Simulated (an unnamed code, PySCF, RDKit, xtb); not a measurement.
# CH6BBrSi: from the formula to a structure, part 2 of 2

Only the formula CH6BBrSi is given. Aim: find the structure of lowest free energy at 298.15 K, then its properties.

xtb, the unnamed code and PySCF; isolated molecules.

**11. c331a at MP2/def2-TZVPP**

File input.yaml:

```yaml
crystal:
  periodic: [false, false, false]
  atoms:
    - {symbol: C, position_ang: [-0.672577, 1.027807, 0.609138]}
    - {symbol: B, position_ang: [-2.023555, 0.372278, 0.263141]}
    - {symbol: Br, position_ang: [-2.128177, -1.075533, -1.003271]}
    - {symbol: Si, position_ang: [0.109144, 0.127644, 2.099882]}
    - {symbol: H, position_ang: [0.071143, 0.970975, -0.201726]}
    - {symbol: H, position_ang: [-0.799660, 2.074843, 0.933293]}
    - {symbol: H, position_ang: [-3.059701, 0.669256, 0.796388]}
    - {symbol: H, position_ang: [-0.825726, 0.137925, 3.261002]}
    - {symbol: H, position_ang: [0.422880, -1.282369, 1.738078]}
    - {symbol: H, position_ang: [1.366665, 0.830712, 2.485086]}
basis:
  gaussian:
    orbitals: def2-TZVPP
correlation:
  method: mp2
  frozen_orbitals: {B: 1, C: 1, Br: 9, Si: 5, H: 0}
```

On the command line:

```sh
$ dft run input.yaml --threads 2 --pin off --max-ram 4350MiB --events-out events.jsonl --progress --plain --runs-dir runs
```

Log, cut to the lines that bear on the results:

```text
Warning: RAYON_NUM_THREADS=2 ignored (pool sized by the plan → 2); use --threads N
Functional definition: HF
  name "HF"
[...]
1399 factors; integrals over basis functions are off by at most 1.0e-3 eV
[...]
mean field -79660.46746244 eV, -2927.4681834403 hartree, gradient 2.2e-6 eV, S^2 0.000000; 0 other end points of the search recorded, 0 dependent functions left out
16 core orbitals not correlated: weight in the atoms' cores, before any rotation towards them, 1.000 or more for the frozen orbitals, at most 0.000 for the correlated occupied ones
reference -79660.46746244 eV, -2927.4681834403 hartree; 17, 17 occupied and 203, 203 virtual orbitals, 1399 factors
second order -18.51819536 eV of doubles, -0.00000000 eV of singles
Total energy: -79678.98565780 eV, -2928.1487145678 hartree
```

Run time: 14 s. Hardware: 2 threads of Intel Xeon at 2.50GHz (Skylake/Cascade Lake), shared host; peak memory 0.58 GiB.

**12. c551c at CCSD(T)/def2-SVP**

File input.yaml:

```yaml
crystal:
  periodic: [false, false, false]
  atoms:
    - {symbol: C, position_ang: [-1.118618, -0.339872, 1.318338]}
    - {symbol: B, position_ang: [-2.274543, 0.684870, 1.194053]}
    - {symbol: Br, position_ang: [0.547909, 1.611699, -0.921930]}
    - {symbol: Si, position_ang: [0.532901, 0.536746, 1.053293]}
    - {symbol: H, position_ang: [-2.521793, 1.430647, 2.112180]}
    - {symbol: H, position_ang: [-2.910364, 0.788266, 0.175337]}
    - {symbol: H, position_ang: [-1.156110, -1.168593, 0.593413]}
    - {symbol: H, position_ang: [-1.006185, -0.737070, 2.344720]}
    - {symbol: H, position_ang: [1.641919, -0.453653, 1.032073]}
    - {symbol: H, position_ang: [0.773748, 1.547982, 2.114857]}
basis:
  gaussian:
    orbitals: def2-SVP
correlation:
  method: ccsd_t
  frozen_orbitals: {B: 1, C: 1, Br: 9, Si: 5, H: 0}
```

On the command line:

```sh
$ dft run input.yaml --threads 2 --pin off --max-ram 4350MiB --events-out events.jsonl --progress --plain --runs-dir runs
```

Log, cut to the lines that bear on the results:

```text
Warning: RAYON_NUM_THREADS=2 ignored (pool sized by the plan → 2); use --threads N
[... 2 set-up lines as earlier in the session ...]
[...]
1073 factors; integrals over basis functions are off by at most 1.2e-3 eV
[...]
mean field -79647.20645063 eV, -2926.9808502451 hartree, gradient 3.6e-6 eV, S^2 0.000000; 0 other end points of the search recorded, 0 dependent functions left out
16 core orbitals not correlated: weight in the atoms' cores, before any rotation towards them, 1.000 or more for the frozen orbitals, at most 0.000 for the correlated occupied ones
reference -79647.20645063 eV, -2926.9808502451 hartree; 17, 17 occupied and 75, 75 virtual orbitals, 1073 factors
second order -15.11709086 eV of doubles, -0.00000000 eV of singles
cycle   1  -15.93119170 eV  change   -8.1e-1 eV  update   8.1e-2
[...]
cycle   9  -16.40636157 eV  change    1.8e-6 eV  update   1.7e-5
perturbative correction -0.41918794 eV, -0.0154048725 hartree
Total energy: -79664.03200013 eV, -2927.5991777845 hartree
```

Wall time 18 s (2 threads of Intel Xeon at 2.50GHz (Skylake/Cascade Lake), shared host); peak memory 0.49 GiB.

**13. Free energies and the winner**

Energies in kcal/mol from c331a; G adds the thermal terms to the CCSD(T)/def2-SVP + MP2/def2-TZVPP - MP2/def2-SVP energy. The columns left of the relaxed level are at the tight-binding geometries.

```
label        SMILES     spin  GFN2-xTB  HF/STO-3G  r2SCAN-D4/def2-SVP  B3LYP-D3(BJ)/def2-SVP  HF/def2-SVP  MP2/def2-SVP  CCSD(T)/def2-SVP + MP2/def2-TZVPP - MP2/def2-SVP    G  share at equilibrium     T1
c331a    [SiH3]CBBr  singlet       0.0        0.0                 0.0                    0.0          0.0           0.0                                               0.0  0.0                85.7 %  0.010
c551c    BC[SiH2]Br  singlet      -2.5        2.2                 3.2                    2.5         -0.3           2.8                                               0.9  1.2                10.7 %  0.008
c051c    BC[SiH2]Br  singlet      -2.8        2.1                 3.5                    2.8         -0.1           3.2                                               1.1  1.9                 3.6 %  0.008
c989a  CB([SiH3])Br  singlet      14.6        5.9                 4.9                    5.4          7.1           7.1                                               7.0  6.0               < 0.1 %  0.011
```

Lowest found: c331a, `[SiH3]CBBr`, a singlet of point group C1. Bond lengths: C1–B2 1.541 Å, B2–Br3 1.926 Å, C1–Si4 1.909 Å, C1–H5 1.102 Å, C1–H6 1.103 Å, B2–H7 1.203 Å, Si4–H8 1.491 Å, Si4–H9 1.489 Å, Si4–H10 1.491 Å. Some angles: C1–B2–Br3 121.0°, B2–C1–Si4 109.5°, C1–B2–H7 123.4°, Br3–B2–H7 115.5°, B2–C1–H5 113.9°, B2–C1–H6 111.6°, Si4–C1–H5 105.9°, Si4–C1–H6 105.4°, C1–Si4–H8 110.4°, C1–Si4–H9 110.1°.

```xyz
10

C    -0.6726    1.0278    0.6091
B    -2.0236    0.3723    0.2631
Br   -2.1282   -1.0755   -1.0033
Si    0.1091    0.1276    2.0999
H     0.0711    0.9710   -0.2017
H    -0.7997    2.0748    0.9333
H    -3.0597    0.6693    0.7964
H    -0.8257    0.1379    3.2610
H     0.4229   -1.2824    1.7381
H     1.3667    0.8307    2.4851
```

**14. Density, orbitals and dipole (PBE0/def2-TZVPD)**

File input.yaml:

```yaml
crystal:
  periodic: [false, false, false]
  atoms:
    - {symbol: C, position_ang: [-0.672577, 1.027807, 0.609138]}
    - {symbol: B, position_ang: [-2.023555, 0.372278, 0.263141]}
    - {symbol: Br, position_ang: [-2.128177, -1.075533, -1.003271]}
    - {symbol: Si, position_ang: [0.109144, 0.127644, 2.099882]}
    - {symbol: H, position_ang: [0.071143, 0.970975, -0.201726]}
    - {symbol: H, position_ang: [-0.799660, 2.074843, 0.933293]}
    - {symbol: H, position_ang: [-3.059701, 0.669256, 0.796388]}
    - {symbol: H, position_ang: [-0.825726, 0.137925, 3.261002]}
    - {symbol: H, position_ang: [0.422880, -1.282369, 1.738078]}
    - {symbol: H, position_ang: [1.366665, 0.830712, 2.485086]}
basis:
  gaussian: {orbitals: def2-TZVPD}
hamiltonian: {xc: pbe0}
output: {forces: true, orbitals: {seedname: orbitals}}
```

On the command line:

```sh
$ dft run input.yaml --threads 2 --pin off --max-ram 4350MiB --events-out events.jsonl --progress --plain --runs-dir runs
```

Log, cut to the lines that bear on the results:

```text
Warning: RAYON_NUM_THREADS=2 ignored (pool sized by the plan → 2); use --threads N
Functional definition: PBE0
  name "PBE0"
[...]
1413 factors; their error is unknown
[...]
mean field -79723.05729227 eV, -2929.7683172619 hartree, gradient 6.5e-5 eV, S^2 0.000000; 0 other end points of the search recorded, 0 dependent functions left out
[...]
reference -79723.05733746 eV, -2929.7683189225 hartree; 33, 33 occupied and 195, 195 virtual orbitals, 1413 factors
[...]
Atom 5 at    -0.799660     2.074843     0.933293 Å, force     0.041094    -0.261668    -0.068081 eV/Å
Atom 6 at    -3.059701     0.669256     0.796388 Å, force     0.204322    -0.068641    -0.128499 eV/Å
Atom 7 at    -0.825726     0.137925     3.261002 Å, force     0.056214     0.000354    -0.069525 eV/Å
Atom 8 at     0.422880    -1.282369     1.738078 Å, force    -0.016158     0.085748     0.025286 eV/Å
Atom 9 at     1.366665     0.830712     2.485086 Å, force    -0.086151    -0.041193    -0.029666 eV/Å
Dipole moment:     0.165346     0.265334     0.128111 e Å
```

Wall time 18 s (2 threads of Intel Xeon at 2.50GHz (Skylake/Cascade Lake), shared host); peak memory 0.69 GiB.

**15. Frequencies after a tight-binding relaxation (GFN2-xTB)**

File start.xyz:

```xyz
10
c331a
C     -0.672577     1.027807     0.609138
B     -2.023555     0.372278     0.263141
Br    -2.128177    -1.075533    -1.003271
Si     0.109144     0.127644     2.099882
H      0.071143     0.970975    -0.201726
H     -0.799660     2.074843     0.933293
H     -3.059701     0.669256     0.796388
H     -0.825726     0.137925     3.261002
H      0.422880    -1.282369     1.738078
H      1.366665     0.830712     2.485086
```

On the command line:

```sh
$ xtb start.xyz --gfn 2 --ohess tight
```

Log, cut to the lines that bear on the results:

```text
[...]
         ::                     SUMMARY                     ::
         :::::::::::::::::::::::::::::::::::::::::::::::::::::
         :: total energy             -12.278437155383 Eh    ::
         :: gradient norm              0.000199041892 Eh/a0 ::
         :: HOMO-LUMO gap              3.887985176471 eV    ::
         ::.................................................::
         :: SCC energy               -12.385222220138 Eh    ::
         :: -> isotropic ES            0.042142493702 Eh    ::
         :: -> anisotropic ES          0.000722830440 Eh    ::
         :: -> anisotropic XC         -0.010628697556 Eh    ::
         :: -> dispersion             -0.006507282714 Eh    ::
         :: repulsion energy           0.106785064755 Eh    ::
         :: add. restraining           0.000000000000 Eh    ::
         :: total charge               0.000000000000 e     ::
         :::::::::::::::::::::::::::::::::::::::::::::::::::::
[...]
          | TOTAL ENERGY              -12.278437155392 Eh   |
          | TOTAL ENTHALPY            -12.207083824541 Eh   |
          | TOTAL FREE ENERGY         -12.246280902109 Eh   |
          | GRADIENT NORM               0.000198715176 Eh/α |
[...]
```

**16. Electronic excitations (TD-B3LYP/def2-SVPD)**

An in-house driver calls PySCF's response routines at TD-B3LYP/def2-SVPD; it has no typed input.

Log:

```text
coarse grid: 38936 points
cycle   1  E = -2929.8274644436  dE = -1.033e+00  |g| = 3.540e-01  |ddm| = 3.611e+00
cycle   2  E = -2929.8183741094  dE =  9.090e-03  |g| = 3.828e-01  |ddm| = 8.160e-01
cycle   3  E = -2929.8569212119  dE = -3.855e-02  |g| = 5.427e-02  |ddm| = 4.450e-01
cycle   4  E = -2929.8577320237  dE = -8.108e-04  |g| = 1.564e-02  |ddm| = 9.735e-02
cycle   5  E = -2929.8578074381  dE = -7.541e-05  |g| = 6.764e-03  |ddm| = 2.980e-02
cycle   6  E = -2929.8578174318  dE = -9.994e-06  |g| = 9.993e-04  |ddm| = 9.353e-03
final grid: 79648 points
cycle   7  E = -2929.8577919107  dE =  1.272e-08  |g| = 1.108e-03  |ddm| = 5.582e-03
cycle   8  E = -2929.8577916779  dE =  2.328e-07  |g| = 1.395e-03  |ddm| = 3.754e-03
cycle   9  E = -2929.8577923219  dE = -6.440e-07  |g| = 1.568e-04  |ddm| = 2.080e-03
cycle  10  E = -2929.8577923298  dE = -7.868e-09  |g| = 1.913e-05  |ddm| = 2.375e-04
cycle  11  E = -2929.8577923299  dE = -8.231e-11  |g| = 3.792e-06  |ddm| = 2.418e-05
converged SCF energy = -2929.8577923299

Static polarisability (au): isotropic 78.093, principal 66.359 71.382 96.538

Singlet excitations
state   eV       nm        f      main configurations
  1   4.8156    257.5   0.00292   H->L 0.99
  2   6.0374    205.4   0.18281   H-1->L 0.95
  3   6.5702    188.7   0.00389   H-2->L 0.59, H-5->L 0.21, H-3->L 0.12
  4   6.7596    183.4   0.02572   H-3->L 0.68, H-2->L 0.21
  5   6.9373    178.7   0.00753   H-4->L 0.55, H-5->L 0.17, H-2->L 0.15
  6   7.0059    177.0   0.00343   H-5->L 0.56, H-4->L 0.27, H-3->L 0.09
  7   7.0323    176.3   0.07557   H->L+1 0.84
  8   7.4083    167.4   0.01485   H->L+2 0.58, H->L+3 0.30

Triplet excitations (Tamm-Dancoff, eV): 4.5755 5.1852 6.0164
```

The roots found:

```
excited state  energy (eV)  strength
            1        4.816    0.0029
            2        6.037    0.1828
            3        6.570    0.0039
            4        6.760    0.0257
            5        6.937    0.0075
            6        7.006    0.0034
            7        7.032    0.0756
            8        7.408    0.0149
```

**17. NMR shieldings (GIAO PBE0/pcSseg-1)**

An in-house driver calls PySCF's response routines at GIAO PBE0/pcSseg-1; it has no typed input.

Log:

```text
coarse grid: 38936 points
cycle   1  E = -2929.4109683805  dE = -1.147e+00  |g| = 7.338e-01  |ddm| = 2.777e+00
cycle   2  E = -2929.4125592997  dE = -1.591e-03  |g| = 4.429e-01  |ddm| = 4.828e-01
cycle   3  E = -2929.4362359244  dE = -2.368e-02  |g| = 1.438e-01  |ddm| = 3.621e-01
cycle   4  E = -2929.4411913592  dE = -4.955e-03  |g| = 2.673e-02  |ddm| = 1.453e-01
cycle   5  E = -2929.4413786919  dE = -1.873e-04  |g| = 6.557e-03  |ddm| = 3.284e-02
cycle   6  E = -2929.4413917182  dE = -1.303e-05  |g| = 1.343e-03  |ddm| = 7.653e-03
cycle   7  E = -2929.4413921057  dE = -3.875e-07  |g| = 3.275e-04  |ddm| = 1.566e-03
final grid: 79648 points
cycle   8  E = -2929.4413880901  dE = -2.267e-08  |g| = 3.563e-04  |ddm| = 1.207e-03
cycle   9  E = -2929.4413880876  dE =  2.534e-09  |g| = 4.017e-04  |ddm| = 7.692e-04
cycle  10  E = -2929.4413881095  dE = -2.188e-08  |g| = 3.542e-05  |ddm| = 3.805e-04
cycle  11  E = -2929.4413881098  dE = -3.492e-10  |g| = 7.364e-06  |ddm| = 4.052e-05
converged SCF energy = -2929.4413881098

GIAO shielding tensors (ppm)
atom      isotropic    diamagn.    paramagn.     s11        s22        s33       span
  0 C      162.285     257.802     -95.516    130.483    166.342    190.031     59.547
  1 B       21.291     188.827    -167.536    -45.768      3.739    105.903    151.671
  2 Br    2058.333    3124.726   -1066.393   1325.242   2170.778   2678.979   1353.737
  3 Si     423.763     878.937    -455.174    388.647    420.756    461.887     73.240
  4 H       29.582      33.367      -3.785     25.558     29.162     34.026      8.468
  5 H       29.408      29.526      -0.118     25.690     26.999     35.533      9.843
  6 H       23.918      27.358      -3.440     21.260     23.671     26.823      5.563
  7 H       27.347      27.735      -0.388     24.134     25.471     32.436      8.301
  8 H       27.439      28.640      -1.201     23.543     27.061     31.713      8.170
  9 H       27.151      28.006      -0.855     24.134     24.705     32.613      8.479
```

Isotropic shieldings, averaged over atoms that the bond graph makes equivalent (absolute, not shifts; non-relativistic, which misses 10 ppm and more beside bromine and heavier atoms):

```
      atoms  shielding (ppm)
         C1            162.3
         B2             21.3
        Br3           2058.3
        Si4            423.8
     H5, H6            29.49
         H7            23.92
H8, H9, H10            27.31
```

**18. The cation at the same geometry (PBE0/def2-TZVPD)**

input.yaml, as its differences from that of step 14:

```diff
@@ -15,3 +15,4 @@
   gaussian: {orbitals: def2-TZVPD}
+total_charge: 1
+magnetization: {spin_polarized: true, initial_magnetization: 1}
 hamiltonian: {xc: pbe0}
-output: {forces: true, orbitals: {seedname: orbitals}}
```

On the command line:

```sh
$ dft run input.yaml --threads 2 --pin off --max-ram 4350MiB --events-out events.jsonl --progress --plain --runs-dir runs
```

Log, cut to the lines that bear on the results:

```text
Warning: RAYON_NUM_THREADS=2 ignored (pool sized by the plan → 2); use --threads N
[... 2 set-up lines as earlier in the session ...]
[...]
1413 factors; their error is unknown
[...]
mean field -79712.87519443 eV, -2929.3941320677 hartree, gradient 2.0e-5 eV, S^2 0.754891; 8 other end points of the search recorded, 0 dependent functions left out
reference -79712.87523162 eV, -2929.3941334345 hartree; 33, 32 occupied and 195, 196 virtual orbitals, 1413 factors
Total energy: -79712.87523162 eV, -2929.3941334345 hartree
```

Run time: 66 s. Hardware: 2 threads of Intel Xeon at 2.50GHz (Skylake/Cascade Lake), shared host; peak memory 0.91 GiB.

Difference from the parent: 10.18 eV.

**19. The anion at the same geometry (PBE0/def2-TZVPD)**

input.yaml, as its differences from that of step 18:

```diff
@@ -14,5 +14,11 @@
 basis:
-  gaussian: {orbitals: def2-TZVPD}
-total_charge: 1
-magnetization: {spin_polarized: true, initial_magnetization: 1}
-hamiltonian: {xc: pbe0}
+  gaussian:
+    orbitals: def2-TZVPD
+total_charge: -1
+magnetization:
+  spin_polarized: true
+  initial_magnetization: 1
+hamiltonian:
+  xc: {name: PBE0}
+scf:
+  lower_state_search: "off"
```

On the command line:

```sh
$ dft run input.yaml --threads 2 --pin off --max-ram 4350MiB --events-out events.jsonl --progress --plain --runs-dir runs
```

Log, cut to the lines that bear on the results:

```text
Warning: RAYON_NUM_THREADS=2 ignored (pool sized by the plan → 2); use --threads N
[... 2 set-up lines as earlier in the session ...]
[...]
1413 factors; their error is unknown
[...]
mean field -79723.01972486 eV, -2929.7669366851 hartree, gradient 3.1e-6 eV, S^2 0.755630; 0 other end points of the search recorded, 0 dependent functions left out
reference -79723.01977817 eV, -2929.7669386441 hartree; 34, 33 occupied and 194, 195 virtual orbitals, 1413 factors
Total energy: -79723.01977817 eV, -2929.7669386441 hartree
Checks for a lower state left out: stability, starts, cluster_reference, orbital_swaps, neighbouring_geometries, increment
```

Run time: 26 s. Hardware: 2 threads of Intel Xeon at 2.50GHz (Skylake/Cascade Lake), shared host; peak memory 0.76 GiB.

Parent less the species with the added electron: -0.04 eV. The extra electron isn't bound at this geometry, so the number measures the basis, not the molecule.

**20. The triplet at the same geometry (PBE0/def2-TZVPD)**

input.yaml, as its differences from that of step 19:

```diff
@@ -1 +1,4 @@
+basis:
+  gaussian:
+    orbitals: def2-TZVPD
 crystal:
@@ -13,12 +16,6 @@
     - {symbol: H, position_ang: [1.366665, 0.830712, 2.485086]}
-basis:
-  gaussian:
-    orbitals: def2-TZVPD
-total_charge: -1
 magnetization:
   spin_polarized: true
-  initial_magnetization: 1
+  initial_magnetization: 2
 hamiltonian:
-  xc: {name: PBE0}
-scf:
-  lower_state_search: "off"
+  xc: pbe0
```

On the command line:

```sh
$ dft run input.yaml --threads 2 --pin off --max-ram 4350MiB --events-out events.jsonl --progress --plain --runs-dir runs
```

Log, cut to the lines that bear on the results:

```text
Warning: RAYON_NUM_THREADS=2 ignored (pool sized by the plan → 2); use --threads N
[... 2 set-up lines as earlier in the session ...]
[...]
1413 factors; their error is unknown
[...]
mean field -79718.38478393 eV, -2929.5966057476 hartree, gradient 2.7e-5 eV, S^2 2.006440; 4 other end points of the search recorded, 0 dependent functions left out
reference -79718.38483589 eV, -2929.5966076568 hartree; 34, 32 occupied and 194, 196 virtual orbitals, 1413 factors
Total energy: -79718.38483589 eV, -2929.5966076568 hartree
```

Wall time 56 s (2 threads of Intel Xeon at 2.50GHz (Skylake/Cascade Lake), shared host); peak memory 0.86 GiB.

It lies 4.67 eV above the singlet.

**21. Results**

The summary covers parts 1 to 2.

| quantity | value |
| --- | --- |
| lowest structure found | [SiH3]CBBr, singlet, C1 |
| next finalist | BC[SiH2]Br, singlet, 1.2 kcal/mol higher in G |
| share at equilibrium, among the finalists | 85.7 % |
| funnel | 51 starts, 28 minima at GFN2-xTB, 16 screening runs, 6 relaxed, 4 ranked |
| harmonic wavenumbers, lowest and highest (B3LYP-D3(BJ)/def2-SVP) | 55 and 3117 cm⁻¹ |
| rotational constants, same geometry | 0.3455, 0.04068, 0.03847 cm⁻¹ |
| dipole moment (PBE0/def2-TZVPD) | 1.62 D |
| HOMO energy (PBE0/def2-TZVPD) | -8.05 eV |
| LUMO energy (PBE0/def2-TZVPD) | -1.56 eV |
| HOMO–LUMO gap (PBE0/def2-TZVPD) | 6.49 eV |
| lowest excitation (TD-B3LYP/def2-SVPD) | 4.82 eV (f = 0.003) |
| strongest of the states computed, same level | 6.04 eV (f = 0.183) |
| lowest triplet excitation, same level, Tamm-Dancoff | 4.58 eV |
| vertical ionisation energy | 10.18 eV |
| vertical electron affinity | -0.04 eV (unbound: the value depends on the basis) |
| vertical triplet less singlet | +4.67 eV |

`[SiH3]CBBr` comes out lowest. Its margin of 1.2 kcal/mol is inside the likely error of CCSD(T)/def2-SVP + MP2/def2-TZVPP - MP2/def2-SVP with harmonic terms (about 1.5 kcal/mol), so the order of the first two is not settled. HF/STO-3G, r2SCAN-D4/def2-SVP, B3LYP-D3(BJ)/def2-SVP and MP2/def2-SVP already put its bonding pattern lowest among the structures in one piece; GFN2-xTB favours the singlet BC[SiH2]Br; HF/def2-SVP favours the singlet BC[SiH2]Br. One minimum inside the window was never screened. The search is not exhaustive (a finite list of starts, one conformer a finalist), so a lower isomer can't be ruled out. Patterns outside the rules of the enumeration were met only by chance. The lowest isomer need not be the one that is made and kept in a bottle, which depends on barriers.
